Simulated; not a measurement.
# SiGeS3: one candidate of a structure search, part 2 of 2

Aim: relax a trial structure of SiGeS3 and see where it ends.

DFT PBE, scalar-relativistic, plane waves, PAW. The steps go on from the part before.

## (4) Another rough relaxation

The end of the coarse run is made exact in the group found at a tolerance of 0.06 Å and reduced to its primitive cell.

Contents of input.yaml:

```yaml
crystal:
  lattice:
    - [5.3619077759, 0.0, 0.0]
    - [-2.680953888, 4.6435483467, 0.0]
    - [0.0, 0.0, 4.9197224031]
  atoms:
    - { symbol: Si, position: [0.0, 0.0, 0.5] }
    - { symbol: Ge, position: [0.0, 0.0, 0.0] }
    - { symbol: S, position: [0.5, 0.0, 0.0] }
    - { symbol: S, position: [0.0, 0.5, 0.0] }
    - { symbol: S, position: [0.5, 0.5, 0.0] }
basis:
  ecutwfc: 420
kpoints:
  mp_grid: { grid: [6, 6, 4] }
hamiltonian:
  xc: pbe
scf:
  occupations: { method: gaussian, width: 0.1 }
  lower_state_search: "off"
output:
  forces: true
  stress: true
  eigenvalues: true
relax:
  adjacent_minimum: "off"
  f_tol: 0.04
  max_steps: 70
  cell: { stress_tol: 0.4 }
```

Launch:

```sh
$ dft run input.yaml --threads 1 --pin off --max-ram 2560MiB --backend cpu --events-out ev --progress --plain --runs-dir out
```

The log of the run:

```text
[... 61 lines left out ...]
SCF 3 converged in 5 iterations: F = -7632.463743 eV  dr2 = 2.37e-10
relax step   3: F+E_penalty+E_count = -7632.46374264 eV  Δ(F+E_penalty+E_count) = +7.081e-5 eV  max|allowed force component| = 4.418e-30 eV/Å  Δτ_max = 0.0000 Å  P = +0.033 GPa  Ω = 121.323 Å³  stress off target by 1.33e-1 GPa  SCF on the basis re-selected at this cell (its energy is not comparable with the rows above)  (5 SCF iters)
basis re-selected at this cell: Δ(F+E_penalty+E_count) = +7.081e-5 eV, ΔP = +0.000 GPa vs the last step (what re-selecting the basis moved, of the pressure what is left beyond the Pulay correction that the steps carried, after the strain that the cell walked since its last selection, with what the two solves' SCF thresholds leave and, on support functions, any second-order correction that the steps lacked; it is no measure of the basis error at this ecutwfc). This SCF's stress stands 1.33e-1 GPa from its target on what of the cell is left free (relax.cell.stress_tol is 4.00e-1 GPa) and its largest allowed force component is 4.42e-30 eV/Å (relax.f_tol is 4.00e-2 eV/Å): within both
SCF converged after 5 iterations
Free energy (F): -7632.463743 eV
Harris-Foulkes:  -7632.463743 eV  (|F-HF|=7.03e-9)
Internal energy: -7632.457668 eV  (E = F + TS)
E sigma→0 (E₀):  -7632.460705 eV
Entropy (-TS):   -0.006075 eV (-1.215 meV/atom)
Fermi energy:    4.838105 eV
--- Per-component energies (eV) ---
  E_band       = -221.758316
  E_kinetic    = 458.825218
  E_local      = -3705.384324  (includes V_loc(G=0)·N_el)
  E_nonlocal   = 530.398018
  E_hartree    = 1592.274923
  E_xc         = -416.693061
  E_vxc        = -366.220380  (∫ρ·V_xc dr)
  E_paw        = -4329.254822  (= ΣΔE_a)
  E_vpaw       = -323.927554  (= ΣTr[D̂ρ^β])
  E_aug_tail   = 0.000363  (compensation charges beyond the density's cutoff)
  E_ewald      = -1762.623984
  E_smearing   = -0.006075  (= −TS)
  E_closure    = 0.000000  (closes the sum)
  Σ components = -7632.463743   (vs F -7632.463743, Δ=0.00e0)
--- Forces (eV/Å), atoms counted from 1 ---
  atom   1  Si    -0.00000000     0.00000000     0.00000000
  atom   2  Ge     0.00000000     0.00000000     0.00000000
  atom   3  S     -0.00000000     0.00000000     0.00000000
  atom   4  S      0.00000000    -0.00000000     0.00000000
  atom   5  S      0.00000000     0.00000000     0.00000000
  max |Σ_I F_I| component: 4.21e-30 eV/Å
--- Stress (GPa, compression-positive) ---
       -0.016294       0.000000       0.000000
       -0.000000      -0.016294      -0.000000
        0.000000      -0.000000       0.132788
  P = ⅓ Tr σ = 0.0334 GPa (0.334 kbar)
--- Band table (eV; the first three rows and the last of 21) ---
  k-point 0: bands = ["-19.8624", "-19.8624", "-19.7963", "-19.7806", "-19.7806", "-10.2067", "-6.1981", "-6.1981", "-4.0212", "-1.5882", "-1.3937", "-1.3937", "-0.0725", "0.7763", "3.3769", "4.2381", "4.2381", "5.6373", "5.6373", "6.1634", "7.6733", "7.6733", "9.6381"]
  k-point 1: bands = ["-19.8624", "-19.8624", "-19.7952", "-19.7807", "-19.7807", "-10.1745", "-6.1898", "-6.1898", "-3.8206", "-1.6783", "-1.5775", "-1.3371", "-1.3371", "1.8551", "4.0880", "4.0880", "4.4251", "5.1620", "5.1620", "6.1681", "7.5429", "7.5429", "10.5920"]
  k-point 2: bands = ["-19.8623", "-19.8623", "-19.7940", "-19.7808", "-19.7808", "-10.1415", "-6.1815", "-6.1815", "-3.3778", "-2.7492", "-1.5667", "-1.2777", "-1.2777", "1.8526", "3.9482", "3.9482", "4.7634", "4.7634", "6.1729", "7.4934", "7.4934", "7.6574", "7.8548"]
  k-point 20: bands = ["-19.8614", "-19.8614", "-19.7930", "-19.7808", "-19.7808", "-8.5524", "-8.5524", "-7.2494", "-3.5122", "-3.1099", "0.6407", "0.6407", "1.6218", "1.6218", "3.7756", "3.8881", "3.8881", "4.1268", "5.6431", "5.9895", "5.9895", "7.6285", "7.6285"]
--- Relaxed structure (2 steps of the walk, 2 accepted, 1 SCFs on fresh bases) ---
  F+E_penalty+E_count = -7632.46374264 eV   max|allowed force component| = 4.418e-30 eV/Å   (the final SCF, on the basis selected at the relaxed cell)
  cell:  # Å, volume = 121.3234 Å³
    - [5.318424114715948, 2.8633353998566932e-11, 2.0793288962130497e-34]
    - [-2.6592120573827716, 4.605890391429458, -4.3941389913611103e-35]
    - [1.907850970516491e-34, 6.359503235054971e-35, 4.952766523549238]
  atoms:
    - { symbol: Si, position: [9.876111744319386e-36, 5.806555075645981e-35, 0.49999999999999994] }
    - { symbol: Ge, position: [1.1113298167589591e-36, 1.659015735899915e-35, 3.221482271174494e-35] }
    - { symbol: S, position: [0.49999999999999994, 4.0389678347315804e-28, -9.623668556926335e-35] }
    - { symbol: S, position: [-3.62161900387328e-69, 0.49999999999999994, 8.910049066476288e-35] }
    - { symbol: S, position: [0.5, 0.5, -6.218684131064687e-35] }
```

Wall time 26 s (1 thread of Intel Xeon at 2.50GHz (Skylake/Cascade Lake), shared host); peak memory 0.42 GiB.

## (5) Full relaxation

The end of the coarse run is made exact in the group found at a tolerance of 0.06 Å and reduced to its primitive cell.

Contents of input.yaml:

```yaml
crystal:
  lattice:
    - [5.3184241147, 0.0, 0.0]
    - [-2.6592120574, 4.6058903914, 0.0]
    - [0.0, 0.0, 4.9527665235]
  atoms:
    - { symbol: Si, position: [0.0, 0.0, 0.5] }
    - { symbol: Ge, position: [0.0, 0.0, 0.0] }
    - { symbol: S, position: [0.5, 0.0, 0.0] }
    - { symbol: S, position: [0.0, 0.5, 0.0] }
    - { symbol: S, position: [0.5, 0.5, 0.0] }
basis:
  ecutwfc: 420
kpoints:
  mp_grid: { grid: [12, 12, 8] }
hamiltonian:
  xc: pbe
scf:
  occupations: { method: gaussian, width: 0.1 }
output:
  forces: true
  stress: true
  eigenvalues: true
relax:
  adjacent_minimum: "off"
  f_tol: 0.01
  max_steps: 80
  cell: { stress_tol: 0.05 }
```

Launch:

```sh
$ dft run input.yaml --threads 1 --pin off --max-ram 2560MiB --backend cpu --events-out ev --progress --plain --runs-dir out
```

The log of the run:

```text
Warning: RAYON_NUM_THREADS=1 ignored (pool sized by the plan → 1); use --threads N
[... 10 set-up lines as earlier in the session ...]
Crystal: 5 atoms, lattice volume = 121.323 Å³
Basis set: ecut = 420 eV, 2375 PW (Γ), exchange–correlation on 72×72×72 points (8 copies of the dense FFT grid, shifted against one another)
Bands: 23, of which v1, the nominal top of the filled ones, is band 18 counted from 1 (17 counted from 0)
[... 2 set-up lines as earlier in the session ...]
k-points: 95 of 1152
[... 10 set-up lines as earlier in the session ...]
SCF iter   1: F=—  HF=-7632.509976 eV  |F-HF|=—  |Δ(HF+E_count)|=         —  Δρ=5.67e-3  dr2=3.79e-2  ethr=1.77e-3  ⟨swp⟩=6.9  Hψ=10857  notcnv=0
preconditioner: auto → LDOS  [metal: Δε(μ)=0.008 eV  Ē_g=7.450 eV  σ=0.100 eV  W_gap=0.05  n_scr=20 (ndim 8)  ℏωp=17.2 eV  f_vac=0.090  D(μ)=2.70/eV (n_scr^D=20)  β→1.0]
SCF iter   2: F=—  HF=-7632.498934 eV  |F-HF|=—  |Δ(HF+E_count)|=   1.10e-2  Δρ=1.78e-3  dr2=4.84e-3  ethr=1.05e-4  ⟨swp⟩=2.4  Hψ=4199  notcnv=0  defer=6
SCF iter   3: F=—  HF=-7632.498225 eV  |F-HF|=—  |Δ(HF+E_count)|=   7.09e-4  Δρ=5.10e-4  dr2=5.45e-4  ethr=1.34e-5  ⟨swp⟩=2.0  Hψ=3267  notcnv=0  defer=7
SCF iter   4: F=—  HF=-7632.498261 eV  |F-HF|=—  |Δ(HF+E_count)|=   3.62e-5  Δρ=1.55e-4  dr2=3.80e-5  ethr=1.51e-6  ⟨swp⟩=2.2  Hψ=3003  notcnv=0  defer=7
SCF iter   5: F=—  HF=-7632.498262 eV  |F-HF|=—  |Δ(HF+E_count)|=   1.13e-6  Δρ=4.45e-5  dr2=2.28e-6  ethr=1.06e-7  ⟨swp⟩=2.0  Hψ=3845  notcnv=0  defer=7
SCF iter   6: F=—  HF=-7632.498263 eV  |F-HF|=—  |Δ(HF+E_count)|=   6.28e-7  Δρ=1.79e-5  dr2=5.41e-7  ethr=6.34e-9  ⟨swp⟩=2.0  Hψ=3854  notcnv=0  defer=7
SCF iter   7: F=-7632.498263 eV  HF=-7632.498263 eV  |F-HF|=8.48e-8  |Δ(HF+E_count)|=   1.02e-7  Δρ=6.24e-6  dr2=6.84e-8  ethr=2.78e-10  ⟨swp⟩=5.3  Hψ=10142  notcnv=0
SCF 1 converged in 7 iterations: F = -7632.498263 eV  dr2 = 6.84e-8
relax step   1: F+E_penalty+E_count = -7632.49826251 eV  Δ(F+E_penalty+E_count) = +0.000e0 eV  max|allowed force component| = 1.299e-29 eV/Å  Δτ_max = 0.0000 Å  P = +0.062 GPa  Ω = 121.323 Å³  (7 SCF iters, dr2 threshold 1.00e-7 eV, accepted)
Crystal: 5 atoms, lattice volume = 121.237 Å³
Basis set: ecut = 420 eV, 2351 PW (Γ), exchange–correlation on 72×72×72 points (8 copies of the dense FFT grid, shifted against one another)
[... 2 set-up lines as earlier in the session ...]
iter 1 solved again at ethr=2.45e-6 eV; its pass at ethr=3.10e-3 eV (dr2=8.84e-4 eV) is discarded
SCF iter   1: F=—  HF=-7632.502945 eV  |F-HF|=—  |Δ(HF+E_count)|=         —  Δρ=6.11e-4  dr2=9.70e-4  ethr=2.45e-6  ⟨swp⟩=3.0  Hψ=12756  notcnv=0
preconditioner: auto → LDOS  [metal: Δε(μ)=0.018 eV  Ē_g=7.416 eV  σ=0.100 eV  W_gap=0.10  n_scr=20 (ndim 8)  ℏωp=17.2 eV  f_vac=0.084  D(μ)=2.74/eV (n_scr^D=20)  β→1.0]
SCF iter   2: F=—  HF=-7632.502767 eV  |F-HF|=—  |Δ(HF+E_count)|=   1.78e-4  Δρ=1.75e-4  dr2=7.65e-5  ethr=2.45e-6  ⟨swp⟩=2.3  Hψ=3212  notcnv=0
SCF iter   3: F=—  HF=-7632.502749 eV  |F-HF|=—  |Δ(HF+E_count)|=   1.82e-5  Δρ=5.40e-5  dr2=1.98e-6  ethr=2.13e-7  ⟨swp⟩=2.0  Hψ=3794  notcnv=0
SCF iter   4: F=—  HF=-7632.502748 eV  |F-HF|=—  |Δ(HF+E_count)|=   7.62e-7  Δρ=2.10e-5  dr2=6.86e-7  ethr=1.39e-9  ⟨swp⟩=6.1  Hψ=10214  notcnv=0
SCF iter   5: F=-7632.502748 eV  HF=-7632.502748 eV  |F-HF|=1.03e-7  |Δ(HF+E_count)|=   3.83e-7  Δρ=7.55e-6  dr2=9.64e-8  ethr=1.39e-9  ⟨swp⟩=4.5  Hψ=8197  notcnv=0
SCF 2 converged in 5 iterations: F = -7632.502748 eV  dr2 = 9.64e-8
relax step   2: F+E_penalty+E_count = -7632.50274779 eV  Δ(F+E_penalty+E_count) = -4.485e-3 eV  max|allowed force component| = 2.393e-30 eV/Å  Δτ_max = 0.0000 Å  P = -0.040 GPa  Ω = 121.237 Å³  energy of the carried Pulay correction = +3.158e-6 eV  (5 SCF iters, dr2 threshold 5.00e-7 eV, accepted)
Crystal: 5 atoms, lattice volume = 121.055 Å³
Basis set: ecut = 420 eV, 2339 PW (Γ), exchange–correlation on 72×72×72 points (8 copies of the dense FFT grid, shifted against one another)
iter 1 solved again at ethr=3.38e-7 eV; its pass at ethr=3.10e-3 eV (dr2=1.22e-4 eV) is discarded
SCF iter   1: F=—  HF=-7632.502971 eV  |F-HF|=—  |Δ(HF+E_count)|=         —  Δρ=2.01e-4  dr2=1.36e-4  ethr=3.38e-7  ⟨swp⟩=2.1  Hψ=12057  notcnv=0
preconditioner: auto → LDOS  [metal: Δε(μ)=0.024 eV  Ē_g=7.420 eV  σ=0.100 eV  W_gap=0.14  n_scr=20 (ndim 8)  ℏωp=17.2 eV  f_vac=0.083  D(μ)=2.69/eV (n_scr^D=20)  β→1.0]
SCF iter   2: F=—  HF=-7632.502947 eV  |F-HF|=—  |Δ(HF+E_count)|=   2.44e-5  Δρ=6.00e-5  dr2=8.12e-6  ethr=3.38e-7  ⟨swp⟩=2.0  Hψ=2937  notcnv=0
SCF iter   3: F=—  HF=-7632.502937 eV  |F-HF|=—  |Δ(HF+E_count)|=   9.50e-6  Δρ=1.16e-5  dr2=2.59e-7  ethr=2.26e-8  ⟨swp⟩=2.1  Hψ=3189  notcnv=0
SCF iter   4: F=-7632.502937 eV  HF=-7632.502937 eV  |F-HF|=1.11e-8  |Δ(HF+E_count)|=   4.12e-8  Δρ=2.52e-6  dr2=9.69e-9  ethr=3.29e-10  ⟨swp⟩=5.3  Hψ=8658  notcnv=0
SCF 3 converged in 4 iterations: F = -7632.502937 eV  dr2 = 9.69e-9
relax step   3: F+E_penalty+E_count = -7632.50293698 eV  Δ(F+E_penalty+E_count) = -1.892e-4 eV  max|allowed force component| = 1.587e-29 eV/Å  Δτ_max = 0.0000 Å  P = -0.003 GPa  Ω = 121.055 Å³  energy of the carried Pulay correction = +1.542e-5 eV  (4 SCF iters, dr2 threshold 1.18e-7 eV, accepted)
Initial wavefunctions: pseudopotential atomic-orbital guess (no wavefunctions were taken with the density)
iter 1 solved again at ethr=2.98e-7 eV; its pass at ethr=3.10e-3 eV (dr2=1.07e-4 eV) is discarded
SCF iter   1: F=—  HF=-7632.502752 eV  |F-HF|=—  |Δ(HF+E_count)|=         —  Δρ=1.10e-4  dr2=3.21e-7  ethr=2.98e-7  ⟨swp⟩=3.0  Hψ=16893  notcnv=0
preconditioner: auto → LDOS  [metal: Δε(μ)=0.024 eV  Ē_g=7.421 eV  σ=0.100 eV  W_gap=0.13  n_scr=20 (ndim 8)  ℏωp=17.2 eV  f_vac=0.084  D(μ)=2.68/eV (n_scr^D=20)  β→1.0]
SCF iter   2: F=—  HF=-7632.502926 eV  |F-HF|=—  |Δ(HF+E_count)|=   1.73e-4  Δρ=3.20e-6  dr2=1.24e-8  ethr=8.93e-10  ⟨swp⟩=2.0  Hψ=3907  notcnv=0
SCF iter   3: F=—  HF=-7632.502926 eV  |F-HF|=—  |Δ(HF+E_count)|=   1.30e-9  Δρ=1.28e-6  dr2=1.89e-9  ethr=3.44e-11  ⟨swp⟩=2.0  Hψ=3894  notcnv=0
SCF iter   4: F=—  HF=-7632.502926 eV  |F-HF|=—  |Δ(HF+E_count)|=  7.79e-10  Δρ=4.78e-7  dr2=3.31e-10  ethr=5.25e-12  ⟨swp⟩=2.0  Hψ=3714  notcnv=0
SCF iter   5: F=-7632.502926 eV  HF=-7632.502926 eV  |F-HF|=1.09e-11  |Δ(HF+E_count)|=  4.73e-11  Δρ=9.99e-8  dr2=1.91e-11  ethr=1.00e-12  ⟨swp⟩=3.3  Hψ=8807  notcnv=0
SCF 4 converged in 5 iterations: F = -7632.502926 eV  dr2 = 1.91e-11
relax step   4: F+E_penalty+E_count = -7632.50292565 eV  Δ(F+E_penalty+E_count) = +1.132e-5 eV  max|allowed force component| = 1.452e-29 eV/Å  Δτ_max = 0.0000 Å  P = -0.004 GPa  Ω = 121.055 Å³  stress off target by 7.23e-3 GPa  SCF on the basis re-selected at this cell (its energy is not comparable with the rows above)  (5 SCF iters)
basis re-selected at this cell: Δ(F+E_penalty+E_count) = +1.132e-5 eV, ΔP = -0.000 GPa vs the last step (what re-selecting the basis moved, of the pressure what is left beyond the Pulay correction that the steps carried, after the strain that the cell walked since its last selection, with what the two solves' SCF thresholds leave and, on support functions, any second-order correction that the steps lacked; it is no measure of the basis error at this ecutwfc). This SCF's stress stands 7.23e-3 GPa from its target on what of the cell is left free (relax.cell.stress_tol is 5.00e-2 GPa) and its largest allowed force component is 1.45e-29 eV/Å (relax.f_tol is 1.00e-2 eV/Å): within both
SCF converged after 5 iterations
Free energy (F): -7632.502926 eV
Harris-Foulkes:  -7632.502926 eV  (|F-HF|=1.09e-11)
Internal energy: -7632.489530 eV  (E = F + TS)
E sigma→0 (E₀):  -7632.496228 eV
Entropy (-TS):   -0.013395 eV (-2.679 meV/atom)
Fermi energy:    4.912261 eV
--- Per-component energies (eV) ---
  E_band       = -221.989575
  E_kinetic    = 458.655669
  E_local      = -3686.877179  (includes V_loc(G=0)·N_el)
  E_nonlocal   = 530.263094
  E_hartree    = 1582.890446
  E_xc         = -416.627051
  E_vxc        = -366.127010  (∫ρ·V_xc dr)
  E_paw        = -4329.130465  (= ΣΔE_a)
  E_vpaw       = -323.685419  (= ΣTr[D̂ρ^β])
  E_aug_tail   = 0.000346  (compensation charges beyond the density's cutoff)
  E_ewald      = -1771.664389
  E_smearing   = -0.013395  (= −TS)
  E_closure    = 0.000000  (closes the sum)
  Σ components = -7632.502926   (vs F -7632.502926, Δ=0.00e0)
--- Forces (eV/Å), atoms counted from 1 ---
  atom   1  Si     0.00000000     0.00000000     0.00000000
  atom   2  Ge     0.00000000     0.00000000     0.00000000
  atom   3  S      0.00000000     0.00000000     0.00000000
  atom   4  S     -0.00000000     0.00000000     0.00000000
  atom   5  S      0.00000000     0.00000000     0.00000000
  max |Σ_I F_I| component: 3.26e-29 eV/Å
--- Stress (GPa, compression-positive) ---
       -0.007228       0.000000      -0.000000
       -0.000000      -0.007228      -0.000000
       -0.000000      -0.000000       0.003275
  P = ⅓ Tr σ = -0.0037 GPa (-0.037 kbar)
--- Band table (eV; the first three rows and the last of 95) ---
  k-point 0: bands = ["-19.8855", "-19.8855", "-19.8330", "-19.8119", "-19.8119", "-10.1635", "-6.2082", "-6.2082", "-4.1036", "-1.5612", "-1.3556", "-1.3556", "-0.0673", "0.8815", "3.3330", "4.2456", "4.2456", "5.6573", "5.6573", "6.1333", "7.6126", "7.6126", "9.6875"]
  k-point 1: bands = ["-19.8855", "-19.8855", "-19.8326", "-19.8119", "-19.8119", "-10.1534", "-6.2056", "-6.2056", "-4.0512", "-1.5578", "-1.3380", "-1.3380", "-0.7877", "1.5208", "3.5277", "4.1978", "4.1978", "5.5046", "5.5046", "6.1349", "7.5515", "7.5515", "9.9741"]
  k-point 2: bands = ["-19.8855", "-19.8855", "-19.8317", "-19.8120", "-19.8120", "-10.1286", "-6.1992", "-6.1992", "-3.8930", "-1.7022", "-1.5495", "-1.2942", "-1.2942", "1.9194", "4.0866", "4.0866", "4.4487", "5.1696", "5.1696", "6.1386", "7.4688", "7.4688", "10.6653"]
  k-point 94: bands = ["-19.8846", "-19.8846", "-19.8295", "-19.8121", "-19.8121", "-8.5200", "-8.5200", "-7.2328", "-3.5664", "-3.1539", "0.6637", "0.6637", "1.6318", "1.6318", "3.7380", "3.8522", "3.8522", "4.1290", "5.6053", "6.0197", "6.0197", "7.5754", "7.5754"]
--- Relaxed structure (3 steps of the walk, 3 accepted, 1 SCFs on fresh bases) ---
  F+E_penalty+E_count = -7632.50292565 eV   max|allowed force component| = 1.452e-29 eV/Å   (the final SCF, on the basis selected at the relaxed cell)
  cell:  # Å, volume = 121.0549 Å³
    - [5.336322853009156, 2.8964600047309327e-11, -4.37953279477112e-33]
    - [-2.668161426529662, 4.621391153486899, 3.2051581008507785e-33]
    - [-4.078426794633019e-33, 1.0918622914765562e-33, 4.908710035239476]
  atoms:
    - { symbol: Si, position: [-1.4366581106204523e-35, 6.272174696158748e-36, 0.5] }
    - { symbol: Ge, position: [-1.5237716480663946e-35, 4.529903947256241e-36, 2.0590230357872116e-84] }
    - { symbol: S, position: [0.4999999999999999, 4.0389678347315804e-28, 8.552847072295026e-50] }
    - { symbol: S, position: [1.1102230246251565e-16, 0.5, -4.276423536147513e-50] }
    - { symbol: S, position: [0.5, 0.5000000000000001, 0.0] }
```

Wall time 2.2 min (1 thread of Intel Xeon at 2.50GHz (Skylake/Cascade Lake), shared host); peak memory 0.55 GiB.

Relaxation path:

```csv
step,energy from step 1 (eV/cell),largest force component (eV/Å),pressure (GPa),volume (Å³)
1,0.0000,0.0000,0.06,121.32
2,-0.0045,0.0000,-0.04,121.24
3,-0.0047,0.0000,0.00,121.05
4,-0.0047,0.0000,0.00,121.05
```

Step 1 is the start. Step 4 repeats the geometry before it on a plane-wave basis chosen anew for that cell, so its energy need not be comparable with the rows above.

|  | before | after | change |
| --- | --- | --- | --- |
| a (Å) | 5.318 | 5.336 | +0.3 % |
| b (Å) | 5.318 | 5.336 | +0.3 % |
| c (Å) | 4.953 | 4.909 | -0.9 % |
| volume (Å³/atom) | 24.26 | 24.21 | -0.2 % |
| shortest distance (Å) | 2.476 | 2.454 | -0.9 % |
| space group (0.01 Å) | P6/mmm | P6/mmm | same |

The run keeps the 24 symmetry operations of the start, so it could not have lowered the symmetry.

## (6) What came out

The summary covers parts 1 to 2. Changes of volume or cell count from the first structure of part 1.

| quantity | value |
| --- | --- |
| symmetry at the end (tolerance 0.05 Å) | space group P6/mmm (No. 191) |
| conventional cell | a = 5.336 Å, b = 5.336 Å, c = 4.909 Å, α = 90.00°, β = 90.00°, γ = 120.00° |
| volume | 24.21 Å³/atom |
| energy over the elements | +0.89 eV/atom |
| gap on the mesh | none (metal) |

In words: The space group P6/mmm (No. 191) is kept, and the volume per atom shrinks by 1.6 % from the first guess. With a positive formation energy it can't be a ground state. No finished test with a distortion of lower symmetry is shown, so the end may be a saddle point.
